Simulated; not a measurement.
# LaZn (210): surface energy and levels, part 2 of 3

The task, for LaZn: cut the (210) surface, relax it and get its surface energy and levels.

DFT PBEsol, scalar-relativistic, plane waves, PAW. Earlier steps stand in the parts before.

## (4) Single point on the unrelaxed (210) slab

A dipole layer in the vacuum cancels the field that periodic copies would set up if the slab's two faces differ.

Input file input.yaml:

```yaml
crystal:
  lattice:
    - [3.6891763127, 0.0, 0.0]
    - [0.0, 8.2492490163, 0.0]
    - [0.0, 0.0, 24.0741739179]
  atoms:
    - { symbol: Zn, position: [0.5, 0.7, 0.3115371695] }
    - { symbol: La, position: [0.0, 0.4, 0.3458031387] }
    - { symbol: Zn, position: [0.5, 0.1, 0.3800691079] }
    - { symbol: La, position: [0.0, 0.8, 0.414335077] }
    - { symbol: Zn, position: [0.5, 0.5, 0.4486010462] }
    - { symbol: La, position: [0.0, 0.2, 0.4828670154] }
    - { symbol: Zn, position: [0.5, 0.9, 0.5171329846] }
    - { symbol: La, position: [0.0, 0.6, 0.5513989538] }
    - { symbol: Zn, position: [0.5, 0.3, 0.585664923] }
    - { symbol: La, position: [0.0, 0.0, 0.6199308921] }
    - { symbol: Zn, position: [0.5, 0.7, 0.6541968613] }
    - { symbol: La, position: [0.0, 0.4, 0.6884628305] }
basis:
  ecutwfc: 420
kpoints:
  mp_grid: { grid: [9, 5, 1] }
hamiltonian:
  xc: pbesol
scf:
  occupations: { method: gaussian, width: 0.1 }
output:
  forces: true
  eigenvalues: true
  write_density: true
  write_potential: true
  elf: true
  volumetric_format: npy
efield:
  axis: 3
  dipole_correction: true
  ramp_width: 0.04
```

Run with:

```sh
dft run input.yaml --threads 4 --pin off --max-ram 10240MiB --backend cpu --events-out ev --progress --plain --runs-dir out
```

Output:

```text
Warning: RAYON_NUM_THREADS=4 ignored (pool sized by the plan → 4); use --threads N
Engine: dft, aarch64-unknown-linux-gnu
Pseudopotentials: kind: paw
Pseudopotential: Zn, paw, valence charge 12, recommended cutoff 420 eV (normal), Zn.paw
Pseudopotential: La, paw, valence charge 11, recommended cutoff 420 eV (normal), La.paw
Functional definition: PBEsol
  exchange = pbesol_x
  correlation = pbesol_c
Crystal: 12 atoms, lattice volume = 732.648 Å³
Basis set: ecut = 420 eV, 14299 PW (Γ), exchange–correlation on 50×120×324 points (8 copies of the dense FFT grid, shifted against one another)
Bands: 83, of which v1, the nominal top of the filled ones, is band 69 counted from 1 (68 counted from 0)
Symmetry: 2 space group operations
Space group: Pm (ITA 6), of the structure as read, at distance tolerance 9.0e-5 Å
k-points: 15 of 45 (time reversal used)
Non-local potential: Zn, projectors of the file, l = 0: 2, l = 1: 2, l = 2: 3, l = 3: 1
Non-local potential: La, projectors of the file, l = 0: 3, l = 1: 2, l = 2: 2, l = 3: 3
PAW form: soft (Blöchl's): semilocal exchange-correlation on the pseudo side does not see the compensation charge
PAW frozen core: Zn, regenerated for the run's functional, and the local potential with it (the file was generated under x = pbe(κ = 0.804, μ = 0.2195149727645171), c = pbe(β = 0.06672455060314922))
PAW frozen core: La, regenerated for the run's functional, and the local potential with it (the file was generated under x = pbe(κ = 0.804, μ = 0.2195149727645171), c = pbe(β = 0.06672455060314922))
PAW one-centre angular grid: Zn, 590 points (default); XC on 64 Gauss nodes
PAW one-centre angular grid: La, 590 points (default); XC on 64 Gauss nodes
Initial density: superposition of atomic densities (neutral atoms: chi_scale 0, normalization atom), corrected by the library's trained network
Initial wavefunctions: pseudopotential atomic-orbital guess
Functional: x = pbesol(κ = 0.804, μ = 0.12345679012345678), c = pbesol(β = 0.046)
SCF iter   1: F=—  HF=-56652.170540 eV  |F-HF|=—  |Δ(HF+E_count)|=         —  Δρ=2.97e-3  dr2=1.05e0  ethr=1.77e-3  p=0.065 e·Å  D=1.60e-2 V/Å  ΔV_dip=-0.39 eV  dr2_dipole=5.80e-1  V_vac-E_F(+/−)=3.03/3.41 eV  ⟨swp⟩=10.3  Hψ=7864  notcnv=0
efield: sawtooth ramp at fractional position 0.9800 (placed from the atoms, in the widest stretch of the axis that holds none; the zero of the levels goes with the place), width 0.0400; the density the first Hamiltonian is built on has a dipole p = 0.065 e·Å; the dipole correction subtracts the counter field D = 1.60e-2 V/Å, which shifts the + side's vacuum level by -0.39 eV against the − side's; the planar-averaged density in the ramp window peaks in size at 2.1e-6 e/Å³
preconditioner: auto → LDOS  [metal: Δε(μ)=0.012 eV  Ē_g=9.320 eV  σ=0.100 eV  W_gap=0.07  n_scr=112 (ndim 8)  ℏωp=15.4 eV  f_vac=0.504  D(μ)=13.12/eV (n_scr^D=62)  β→1.0]
SCF iter   2: F=—  HF=-56652.156159 eV  |F-HF|=—  |Δ(HF+E_count)|=   1.44e-2  Δρ=2.90e-3  dr2=7.54e-2  ethr=7.60e-4  p=0.112 e·Å  D=2.77e-2 V/Å  ΔV_dip=-0.67 eV  dr2_dipole=1.02e-2  V_vac-E_F(+/−)=2.83/3.49 eV  ⟨swp⟩=4.0  Hψ=2269  notcnv=0  defer=81
SCF iter   3: F=—  HF=-56652.142585 eV  |F-HF|=—  |Δ(HF+E_count)|=   1.36e-2  Δρ=1.40e-3  dr2=1.03e-2  ethr=5.46e-5  p=0.108 e·Å  D=2.66e-2 V/Å  ΔV_dip=-0.64 eV  dr2_dipole=8.24e-4  V_vac-E_F(+/−)=2.85/3.49 eV  ⟨swp⟩=2.2  Hψ=2147  notcnv=0  defer=81
SCF iter   4: F=—  HF=-56652.138799 eV  |F-HF|=—  |Δ(HF+E_count)|=   3.79e-3  Δρ=2.83e-4  dr2=2.10e-3  ethr=7.48e-6  p=0.110 e·Å  D=2.73e-2 V/Å  ΔV_dip=-0.66 eV  dr2_dipole=7.80e-4  V_vac-E_F(+/−)=2.84/3.50 eV  ⟨swp⟩=2.3  Hψ=2104  notcnv=0  defer=70
SCF iter   5: F=—  HF=-56652.138809 eV  |F-HF|=—  |Δ(HF+E_count)|=   1.05e-5  Δρ=1.05e-4  dr2=1.97e-4  ethr=1.52e-6  p=0.114 e·Å  D=2.81e-2 V/Å  ΔV_dip=-0.68 eV  dr2_dipole=7.58e-6  V_vac-E_F(+/−)=2.83/3.51 eV  ⟨swp⟩=2.0  Hψ=2068  notcnv=0  defer=70
SCF iter   6: F=—  HF=-56652.138876 eV  |F-HF|=—  |Δ(HF+E_count)|=   6.73e-5  Δρ=8.14e-5  dr2=5.91e-5  ethr=1.43e-7  p=0.116 e·Å  D=2.87e-2 V/Å  ΔV_dip=-0.69 eV  dr2_dipole=5.56e-7  V_vac-E_F(+/−)=2.82/3.51 eV  ⟨swp⟩=2.3  Hψ=2202  notcnv=0  defer=70
SCF iter   7: F=—  HF=-56652.138760 eV  |F-HF|=—  |Δ(HF+E_count)|=   1.17e-4  Δρ=3.67e-5  dr2=1.54e-5  ethr=4.28e-8  p=0.117 e·Å  D=2.88e-2 V/Å  ΔV_dip=-0.69 eV  dr2_dipole=1.53e-6  V_vac-E_F(+/−)=2.82/3.51 eV  ⟨swp⟩=2.2  Hψ=1890  notcnv=0  defer=70
SCF iter   8: F=—  HF=-56652.138762 eV  |F-HF|=—  |Δ(HF+E_count)|=   2.53e-6  Δρ=1.19e-5  dr2=2.52e-6  ethr=1.11e-8  p=0.117 e·Å  D=2.89e-2 V/Å  ΔV_dip=-0.70 eV  dr2_dipole=4.18e-7  V_vac-E_F(+/−)=2.81/3.51 eV  ⟨swp⟩=2.0  Hψ=1810  notcnv=0  defer=70
SCF iter   9: F=—  HF=-56652.138764 eV  |F-HF|=—  |Δ(HF+E_count)|=   2.17e-6  Δρ=4.32e-6  dr2=4.12e-7  ethr=1.83e-9  p=0.117 e·Å  D=2.90e-2 V/Å  ΔV_dip=-0.70 eV  dr2_dipole=8.38e-10  V_vac-E_F(+/−)=2.81/3.51 eV  ⟨swp⟩=2.7  Hψ=2209  notcnv=0  defer=70
SCF iter  10: F=-56652.138765 eV  HF=-56652.138765 eV  |F-HF|=4.64e-8  |Δ(HF+E_count)|=   2.15e-7  Δρ=3.07e-6  dr2=7.54e-8  ethr=7.25e-11  p=0.117 e·Å  D=2.90e-2 V/Å  ΔV_dip=-0.70 eV  dr2_dipole=1.87e-9  V_vac-E_F(+/−)=2.81/3.51 eV  ⟨swp⟩=31.8  Hψ=12498  notcnv=0
SCF 1 converged in 10 iterations: F = -56652.138765 eV  dr2 = 7.54e-8
WARN: The output density's exchange-correlation potential varies sharply where the density is thin. Do not read a vacuum level from v_tot or v_xc, or from such a field of the output density. On a cell that repeats whose density bears no net charge and no dipole along the vacuum's axis use v_es (v_loc + v_h of the components); under efield.dipole_correction with no amplitude use v_es + v_field, which holds any external_charges[].barrier, or the levels of the report's work_function block, which leave it out; under a non-zero efield.amplitude the vacuum is tilted and has no level; on a cell that repeats and bears such a dipole with no correction it is tilted too, and efield.dipole_correction with no amplitude gives each side of its ramp a level where efield: is served; in a cell that repeats whose density bears a net charge (total_charge, or a fill off its count) it is curved and has none; of a slab under crystal.periodic whose density bears no net charge use v_es, which has a level on each side, short of where the two are joined; of another it falls or rises all the way out and has none; of a slab beside external_charges read slab_vacuum_level instead, which it has where they leave it neutral. The grid or the basis barely resolves most such structure, and the values can differ between equally converged runs; as a rule a tighter scf.convergence.dr2_threshold does not remove it. Where the density itself ripples (under the LDA too) a higher basis.ecutwfc lessens it. The files hold the spikes' plane waves up to the density's cutoff. Files: v_tot_of_output_density and the like, and their columns of v_z.tsv (output.write_potential); v_xc_of_output_density and the like, and their columns of v_comp_z.tsv (output.write_potential_components). Measured: with its Gaussian average of σ = 0.25 Å subtracted twice, the exchange-correlation potential is over 0.1 eV at 922 of the grid points where the equally averaged density (valence and model cores) is under 1e-3 e/Å³, and 1.08 eV at the most among them, at an averaged density of 1.7e-7 e/Å³. The input density's (outcome.potential() and, of a run that writes arrays, v_tot and v_xc) is over 0.1 eV, so measured, at 9 points of its own thin density, 0.138 eV at the most. See output.write_potential in the manual, Limitations
SCF converged after 10 iterations
Free energy (F): -56652.138765 eV
Harris-Foulkes:  -56652.138765 eV  (|F-HF|=4.64e-8)
Internal energy: -56652.069614 eV  (E = F + TS)
E sigma→0 (E₀):  -56652.104189 eV
Entropy (-TS):   -0.069151 eV (-5.763 meV/atom)
Fermi energy:    2.853813 eV
Dipole field:    D = 0.029007 V/Å  (p = 0.117444 e·Å, saw-weighted, corrected)
Work function:   Φ+ = 2.8107 eV   Φ− = 3.5091 eV
Levels:          The Fermi level and band energies are counted from a zero that moves with the ramp; work functions are not
--- Per-component energies (eV) ---
  E_band       = -1072.141077
  E_kinetic    = 1936.737871
  E_local      = -91055.879445  (includes V_loc(G=0)·N_el)
  E_nonlocal   = 4246.611940
  E_hartree    = 43859.263324
  E_xc         = -1641.230464
  E_vxc        = -1193.513917  (∫ρ·V_xc dr)
  E_paw        = -42692.146985  (= ΣΔE_a)
  E_vpaw       = -2724.698016  (= ΣTr[D̂ρ^β])
  E_aug_tail   = -0.002199  (compensation charges beyond the density's cutoff)
  E_efield     = 0.001703  (sawtooth field / dipole correction)
  E_vefield    = 0.075192  (∫n·V_field dr)
  E_ewald      = 28688.773454
  E_core_change = 5.801186  (= ΣΔE_core)
  E_smearing   = -0.069151  (= −TS)
  E_closure    = -0.000000  (closes the sum)
  Σ components = -56652.138765   (vs F -56652.138765, Δ=0.00e0)
--- Forces (eV/Å), atoms counted from 1 ---
  atom   1  Zn     0.00000000     0.05133846     0.17779785
  atom   2  La     0.00000000     0.07859702     0.26673746
  atom   3  Zn     0.00000000    -0.04524369     0.10702777
  atom   4  La     0.00000000    -0.07797192    -0.13816233
  atom   5  Zn    -0.00000000    -0.03293069    -0.15238217
  atom   6  La     0.00000000     0.08286844     0.03907018
  atom   7  Zn     0.00000000     0.03474241     0.09521781
  atom   8  La    -0.00000000     0.00307442     0.00203386
  atom   9  Zn     0.00000000     0.00432130     0.24579703
  atom  10  La    -0.00000000    -0.05323964    -0.07120886
  atom  11  Zn    -0.00000000    -0.29193748    -0.08764576
  atom  12  La     0.00000000     0.24636216    -0.48430186
  max |Σ_I F_I| component: 1.92e-5 eV/Å
--- Band table (eV; the first three rows and the last of 15) ---
  k-point 0: bands = ["-30.5381", "-30.2732", "-30.0611", "-29.8279", "-29.7478", "-29.7206", "-14.3892", "-14.3462", "-14.1795", "-14.1446", "-13.9349", "-13.9084", "-13.7736", "-13.7016", "-13.7015", "-13.4935", "-13.4405", "-13.4026", "-13.2964", "-13.2941", "-13.2185", "-13.1140", "-13.0394", "-13.0154", "-4.2147", "-4.1770", "-4.1701", "-4.1448", "-4.1335", "-4.1256", "-4.1219", "-4.1062", "-4.0928", "-4.0821", "-4.0807", "-4.0725", "-4.0614", "-4.0560", "-4.0334", "-4.0295", "-4.0185", "-4.0153", "-4.0096", "-4.0083", "-3.9925", "-3.9918", "-3.9753", "-3.9643", "-3.9577", "-3.9489", "-3.9425", "-3.9316", "-3.9198", "-3.8977", "-2.9029", "-2.0044", "-1.1269", "-1.0101", "-0.9235", "-0.4864", "0.7097", "1.4299", "1.5227", "1.6721", "2.1067", "2.4151", "2.5645", "2.8344", "2.9283", "3.0523", "3.0586", "3.3190", "3.3813", "3.5237", "3.5707", "3.7177", "3.7721", "3.8712", "3.9925", "4.0197", "4.0830", "4.1211", "4.1389"]
  k-point 1: bands = ["-30.5381", "-30.2732", "-30.0610", "-29.8268", "-29.7532", "-29.7165", "-14.3911", "-14.3358", "-14.1686", "-14.1456", "-13.9316", "-13.9092", "-13.7754", "-13.7212", "-13.7014", "-13.4934", "-13.4643", "-13.3896", "-13.3010", "-13.2963", "-13.2032", "-13.1124", "-13.0490", "-13.0075", "-4.2141", "-4.1737", "-4.1726", "-4.1453", "-4.1336", "-4.1282", "-4.1212", "-4.1005", "-4.0937", "-4.0862", "-4.0800", "-4.0730", "-4.0584", "-4.0582", "-4.0343", "-4.0306", "-4.0188", "-4.0181", "-4.0177", "-4.0123", "-3.9912", "-3.9850", "-3.9715", "-3.9579", "-3.9563", "-3.9483", "-3.9415", "-3.9349", "-3.9323", "-3.8861", "-2.7747", "-1.9109", "-1.3039", "-1.1749", "-0.9021", "-0.7248", "1.0098", "1.1412", "1.7122", "1.9934", "2.1333", "2.4412", "2.5604", "2.7834", "2.9102", "2.9825", "3.0984", "3.3182", "3.4470", "3.5841", "3.6230", "3.7141", "3.7995", "3.8717", "3.9829", "4.0000", "4.0276", "4.0961", "4.1391"]
  k-point 2: bands = ["-30.5380", "-30.2731", "-30.0610", "-29.8249", "-29.7603", "-29.7116", "-14.3940", "-14.3186", "-14.1596", "-14.1349", "-13.9324", "-13.9007", "-13.7835", "-13.7585", "-13.7014", "-13.4934", "-13.4864", "-13.3743", "-13.3160", "-13.2962", "-13.1818", "-13.1093", "-13.0604", "-12.9995", "-4.2132", "-4.1772", "-4.1676", "-4.1458", "-4.1342", "-4.1318", "-4.1197", "-4.1025", "-4.0931", "-4.0793", "-4.0767", "-4.0717", "-4.0620", "-4.0551", "-4.0392", "-4.0356", "-4.0326", "-4.0216", "-4.0178", "-4.0157", "-3.9900", "-3.9742", "-3.9644", "-3.9562", "-3.9519", "-3.9502", "-3.9467", "-3.9396", "-3.9335", "-3.8758", "-2.4130", "-1.8720", "-1.6522", "-1.2677", "-1.1615", "-0.8161", "0.7963", "1.6019", "1.9341", "2.1033", "2.3011", "2.5083", "2.6272", "2.7195", "2.8319", "2.8983", "3.1166", "3.3822", "3.4510", "3.5858", "3.6795", "3.7897", "3.8324", "3.8934", "3.9530", "3.9892", "4.0547", "4.1096", "4.1229"]
  k-point 14: bands = ["-30.4650", "-30.1978", "-29.9855", "-29.7469", "-29.6819", "-29.6350", "-14.5117", "-14.3328", "-14.2761", "-14.2059", "-14.1397", "-14.0324", "-14.0021", "-13.9853", "-13.9362", "-13.8385", "-13.8047", "-13.7757", "-13.6496", "-13.6342", "-13.3742", "-13.2714", "-13.2113", "-13.0833", "-4.1782", "-4.1759", "-4.1680", "-4.1644", "-4.1107", "-4.0995", "-4.0941", "-4.0887", "-4.0838", "-4.0762", "-4.0704", "-4.0684", "-4.0590", "-4.0503", "-4.0448", "-4.0304", "-4.0253", "-3.9968", "-3.9871", "-3.9815", "-3.9746", "-3.9701", "-3.9684", "-3.9636", "-3.9557", "-3.9425", "-3.9052", "-3.8718", "-3.8518", "-3.8287", "-1.1942", "-0.9856", "-0.8364", "-0.7279", "-0.4544", "0.2734", "1.0368", "1.2518", "1.3978", "1.6157", "1.8362", "1.9230", "2.0885", "2.3177", "2.5990", "2.8369", "3.0592", "3.1718", "3.3980", "3.5273", "3.6155", "3.7387", "3.7994", "3.8706", "3.8957", "3.9836", "4.0217", "4.0561", "4.1001"]
```

Wall time 61 s (4 threads of Arm Neoverse V1, shared host); peak memory 1.9 GiB.

This gives work function 2.81 eV (top face), 3.51 eV (bottom face); dipole along +c 0.117 e·Å per cell.

Plane-averaged electrostatic potential energy of an electron across the slab, counted from the Fermi level:

z (Å), V (eV) and a bar:
```
     1.78       3.51 ##############################
     2.08       3.51 ##############################
     2.67       3.51 ##############################
     2.97       3.51 ##############################
     3.57       3.51 ##############################
     3.86       3.51 ##############################
     4.16       3.50 ##############################
     4.76       3.48 ##############################
     5.05       3.46 ##############################
     5.65       3.33 #############################
     5.94       3.16 #############################
     6.24       2.84 ############################
     6.84       0.75 ######################
     7.13      -1.14 ################
     7.73      -4.98 #####
     8.02      -5.52 ###
     8.62      -6.16 #
     8.92      -6.61 
     9.21      -6.50 
     9.81      -5.66 ###
    10.11      -5.54 ###
    10.70      -6.38 #
    11.00      -6.43 #
    11.29      -6.14 ##
    11.89      -5.95 ##
    12.19      -6.45 #
    12.78      -6.42 #
    13.08      -5.73 ###
    13.37      -5.47 ###
    13.97      -6.40 #
    14.27      -6.42 #
    14.86      -5.43 ####
    15.16      -5.92 ##
    15.46      -6.59 
    16.05      -6.65 
    16.35      -5.76 ###
    16.94      -3.32 ##########
    17.24      -1.54 ###############
    17.83       1.55 ########################
    18.13       2.10 ##########################
    18.43       2.41 ###########################
    19.02       2.68 ############################
    19.32       2.74 ############################
    19.91       2.79 ############################
    20.21       2.80 ############################
    20.51       2.80 ############################
    21.10       2.81 ############################
    21.40       2.81 ############################
    21.99       2.81 ############################
    22.29       2.81 ############################
```

Density in a lattice plane of the grid's cell (edges 8.25 and 24.07 Å, at 0.000 of the third edge), which holds La.

Ten even steps from ' ' (0.00 e/Å³) to '@' (1.64 e/Å³):
```
                
                
                
                
                
    ..@@**      
@@..  ++..    ..
@@::    ..::  ::
        ##%%::  
  %%@@    ..    
  ==**      ++--
      ..    @@@@
    ::%%##      
      --..      
                
                
                
                
                
                
```
Columns run along the first of these edges and rows up along the second, over one cell in 8 and 20 even steps from the bottom left corner. Atoms in the plane (fractional): La at (0.40, 0.35), La at (0.80, 0.41), La at (0.20, 0.48), La at (0.60, 0.55), La at (0.00, 0.62), La at (0.40, 0.69).

ELF in the same plane.

Ten even steps from '0' (0.00) to '9' (0.84):
```
00000000
00000000
00000000
00000000
00031010
01539140
95194444
66542516
11229054
29811415
18926198
14131279
24519110
11183431
00000210
00000000
00000000
00000000
00000000
00000000
```
Columns run along the first of these edges and rows up along the second, over one cell in 8 and 20 even steps from the bottom left corner. Atoms in the plane (fractional): La at (0.40, 0.35), La at (0.80, 0.41), La at (0.20, 0.48), La at (0.60, 0.55), La at (0.00, 0.62), La at (0.40, 0.69).

Both are smooth fields of the valence electrons: close to the nuclei they are not physical.

Maxima of ELF outside the ion cores: 0.68 between the atoms, 2.5 Å from Zn; 0.51 outside the outer layer, 1.7 Å from Zn; 0.46 beside Zn, off the lines to its neighbours, 1.5 Å from Zn.

[end of part 2 of 3]
